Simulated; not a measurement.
# SrHf2: one candidate structure, part 2 of 2

Aim: relax SrHf2 from this start, rutile type (P4_2/mnm, No. 136), and see where it ends.

DFT PBE, scalar-relativistic, plane waves, PAW. The steps go on from the part before.

## (4) Relaxing cell and atoms

Input file input.yaml:

```yaml
crystal:
  lattice:
    - [5.7856965661, 0.0, 0.0]
    - [0.0, 5.7856965661, 0.0]
    - [0.0, 0.0, 5.9430441948]
  atoms:
    - { symbol: Sr, position: [0.0, 0.0, 0.0] }
    - { symbol: Sr, position: [0.5, 0.5, 0.5] }
    - { symbol: Hf, position: [0.3403224362, 0.3403224362, 0.0] }
    - { symbol: Hf, position: [0.1596775638, 0.8403224362, 0.5] }
    - { symbol: Hf, position: [0.6596775638, 0.6596775638, 0.0] }
    - { symbol: Hf, position: [0.8403224362, 0.1596775638, 0.5] }
basis:
  ecutwfc: 420
kpoints:
  mp_grid: { grid: [8, 8, 6] }
hamiltonian:
  xc: pbe
scf:
  occupations: { method: gaussian, width: 0.1 }
output:
  forces: true
  stress: true
  eigenvalues: true
relax:
  adjacent_minimum: "off"
  f_tol: 0.01
  max_steps: 80
  cell: { stress_tol: 0.05 }
```

Launch:

```bash
> dft run input.yaml --threads 1 --pin off --max-ram 2560MiB --backend cpu --events-out ev --progress --plain --runs-dir out
```

Output, cut to the lines that bear on the results:

```text
Warning: RAYON_NUM_THREADS=1 ignored (pool sized by the plan → 1); use --threads N
[...]
Pseudopotentials: kind: paw
Pseudopotential: Sr, paw, valence charge 10, recommended cutoff 420 eV (normal), Sr.paw
Pseudopotential: Hf, paw, valence charge 26, recommended cutoff 420 eV (normal), Hf.paw
Functional definition: PBE
[...]
Crystal: 6 atoms, lattice volume = 198.939 Å³
Basis set: ecut = 420 eV, 3855 PW (Γ), exchange–correlation on 80×80×80 points (8 copies of the dense FFT grid, shifted against one another)
Bands: 75, of which v1, the nominal top of the filled ones, is band 62 counted from 1 (61 counted from 0)
Symmetry: 16 space group operations
Space group: P42/mnm (ITA 136), of the structure as read, at distance tolerance 5.8e-5 Å
k-points: 60 of 384
[...]
SCF iter   1: F=—  HF=-69962.849908 eV  |F-HF|=—  |Δ(HF+E_count)|=         —  Δρ=5.50e-3  dr2=5.80e-2  ethr=1.77e-3  ⟨swp⟩=6.5  Hψ=17195  notcnv=0
[...]
        0.006055       0.000000       0.000000
        0.000000       0.006055       0.000000
        0.000000       0.000000       0.003028
  P = ⅓ Tr σ = 0.0050 GPa (0.050 kbar)
--- Band table (eV; the first three rows and the last of 60) ---
[...]
--- Relaxed structure (3 steps of the walk, 3 accepted, 1 SCFs on fresh bases) ---
  F+E_penalty+E_count = -69962.84804847 eV   max|allowed force component| = 5.148e-3 eV/Å   (the final SCF, on the basis selected at the relaxed cell)
  cell:  # Å, volume = 199.8192 Å³
    - [5.792841330224295, -9.543903828035002e-35, 0.0]
    - [-9.543903828035002e-35, 5.792841330224295, 0.0]
    - [0.0, 0.0, 5.954617470045624]
  atoms:
    - { symbol: Sr, position: [-1.2492902800308537e-20, -6.2464514001543265e-21, 0.0] }
    - { symbol: Sr, position: [0.5, 0.5, 0.5] }
    - { symbol: Hf, position: [0.34031233312074405, 0.34031233312074405, 0.0] }
    - { symbol: Hf, position: [0.15968766687925598, 0.840312333120744, 0.5] }
    - { symbol: Hf, position: [0.659687666879256, 0.659687666879256, 0.0] }
    - { symbol: Hf, position: [0.840312333120744, 0.15968766687925598, 0.5] }
```

Run time: 3.2 min. Hardware: 1 thread of Arm Neoverse V2, shared host; peak memory 0.84 GiB.

The steps of the relaxation:

```csv
step,E - E(step 1) (eV/cell),largest force component (eV/Å),pressure (GPa),volume (Å³)
1,0.0000,0.0198,0.15,198.94
2,-0.0001,0.0347,-0.07,200.12
3,-0.0003,0.0051,0.00,199.82
4,-0.0004,0.0051,0.01,199.82
```

Step 1 is the start. Step 4 repeats the geometry before it on a plane-wave basis chosen anew for that cell, so its energy need not be comparable with the rows above.

|  | before | after | change |
| --- | --- | --- | --- |
| a (Å) | 5.786 | 5.793 | +0.1 % |
| b (Å) | 5.786 | 5.793 | +0.1 % |
| c (Å) | 5.943 | 5.955 | +0.2 % |
| volume (Å³/atom) | 33.16 | 33.30 | +0.4 % |
| shortest distance (Å) | 2.613 | 2.616 | +0.1 % |
| space group (0.01 Å) | P4_2/mnm | P4_2/mnm | same |

The run keeps the 16 symmetry operations of the start, so it could not have lowered the symmetry.

## (5) Changing settings: ecutwfc 600 eV, hubbard.sites [{species: Hf, l: d, u_eff: 3.0}], hubbard.double_counting amf, occupations.method cold, occupations.width 0.025

Input file input.yaml:

```yaml
crystal:
  lattice:
    - [5.7928413302, 0.0, 0.0]
    - [0.0, 5.7928413302, 0.0]
    - [0.0, 0.0, 5.95461747]
  atoms:
    - { symbol: Sr, position: [0.0, 0.0, 0.0] }
    - { symbol: Sr, position: [0.5, 0.5, 0.5] }
    - { symbol: Hf, position: [0.3403123331, 0.3403123331, 0.0] }
    - { symbol: Hf, position: [0.1596876669, 0.8403123331, 0.5] }
    - { symbol: Hf, position: [0.6596876669, 0.6596876669, 0.0] }
    - { symbol: Hf, position: [0.8403123331, 0.1596876669, 0.5] }
basis:
  ecutwfc: "600 eV"
kpoints:
  mp_grid: { grid: [8, 8, 6] }
hamiltonian:
  xc: pbe
  hubbard: { sites: [{ species: Hf, l: d, u_eff: 3.0 }], double_counting: amf }
scf:
  occupations: { method: cold, width: 0.025 }
output:
  forces: true
  eigenvalues: true
  stress: true
```

Launch:

```bash
> dft run input.yaml --threads 1 --pin off --max-ram 2560MiB --backend cpu --events-out ev --progress --plain --runs-dir out
```

Output, cut to the lines that bear on the results:

```text
Warning: RAYON_NUM_THREADS=1 ignored (pool sized by the plan → 1); use --threads N
Sr: projections on atomic orbitals take those of the free atom [Ar 3d10] 4s2 4p6 5s2, of charge +0.00 (hamiltonian.pseudopotentials.projection_atoms); the dataset's partial waves leave at most 2.8e-6 of an orbital's norm unspanned inside its sphere
Hf: projections on atomic orbitals take those of the free atom [Kr 4d10] 4f14 5s2 5p6 5d2 6s2, of charge +0.00 (hamiltonian.pseudopotentials.projection_atoms); the dataset's partial waves leave at most 4.9e-5 of an orbital's norm unspanned inside its sphere
[...]
[... 4 set-up lines as earlier in the session ...]
[...]
Crystal: 6 atoms, lattice volume = 199.819 Å³
[...]
Free energy (F): -69964.154523 eV
[...]
E sigma→0 (E₀):  -69964.154502 eV
Entropy (-TS):   -0.000062 eV (-0.010 meV/atom)
Fermi energy:    11.076166 eV
[...]
DFT+U double counting: amf (around mean field; hamiltonian.hubbard.double_counting)
--- Forces (eV/Å), atoms counted from 1 ---
  atom   1  Sr     0.00000000     0.00000000     0.00000000
  atom   2  Sr    -0.00000000    -0.00000000     0.00000000
  atom   3  Hf     0.34372649     0.34372649     0.00000000
  atom   4  Hf    -0.34372649     0.34372649     0.00000000
  atom   5  Hf    -0.34372649    -0.34372649     0.00000000
  atom   6  Hf     0.34372649    -0.34372649     0.00000000
[...]
--- Stress (GPa, compression-positive) ---
       -0.973015       0.000000       0.000000
        0.000000      -0.973015       0.000000
        0.000000       0.000000       3.739866
  P = ⅓ Tr σ = 0.5979 GPa (5.979 kbar)
--- Band table (eV; the first three rows and the last of 60) ---
[...]
Occupation matrices written to <dir>
```

Run time: 1.7 min. Hardware: 1 thread of Arm Neoverse V2, shared host; peak memory 2 GiB.

| run | ending | energy change | pressure (GPa) | gap (eV) | force (eV/Å) | cycles | time |
| --- | --- | --- | --- | --- | --- | --- | --- |
| step 4 | converged | 0 | 0.0 | 0.00 | 0.01 | - | 3.2 min |
| variant | converged | -221.0 meV/atom (σ→0) (U changed: no physical gain or loss) | 0.6 | 0.00 | 0.49 | 11 | 1.7 min |

Changing the cutoff, Hubbard U and smearing moves the energy by -221.0 meV/atom (σ→0 values), and the pressure goes from 0.0 to 0.6 GPa and the largest force goes from 0.01 to 0.49 eV/Å. The U term adds an energy of its own, so the shift says nothing about which run is better.

## (6) Results

The summary covers parts 1 to 2. Changes of volume or cell count from the first structure of part 1.

Formation energies count from the elements, computed with the same settings in runs not shown here.

```
                          quantity                                                                      value
                              cell  a = 5.793 Å, b = 5.793 Å, c = 5.955 Å, α = 90.00°, β = 90.00°, γ = 90.00°
                       space group                                                         P4_2/mnm (No. 136)
                            volume                                                              33.30 Å³/atom
                   gap on the mesh                                                               none (metal)
formation energy from the elements                                                             +1.843 eV/atom
```

The space group stayed P4_2/mnm, and from the first guess the volume went from 25.41 to 33.30 Å³/atom. The formation energy of +1.84 eV/atom is positive, so the elements lie lower than this structure; another structure of the compound can lie lower. The runs treat Hf without spin-orbit coupling.
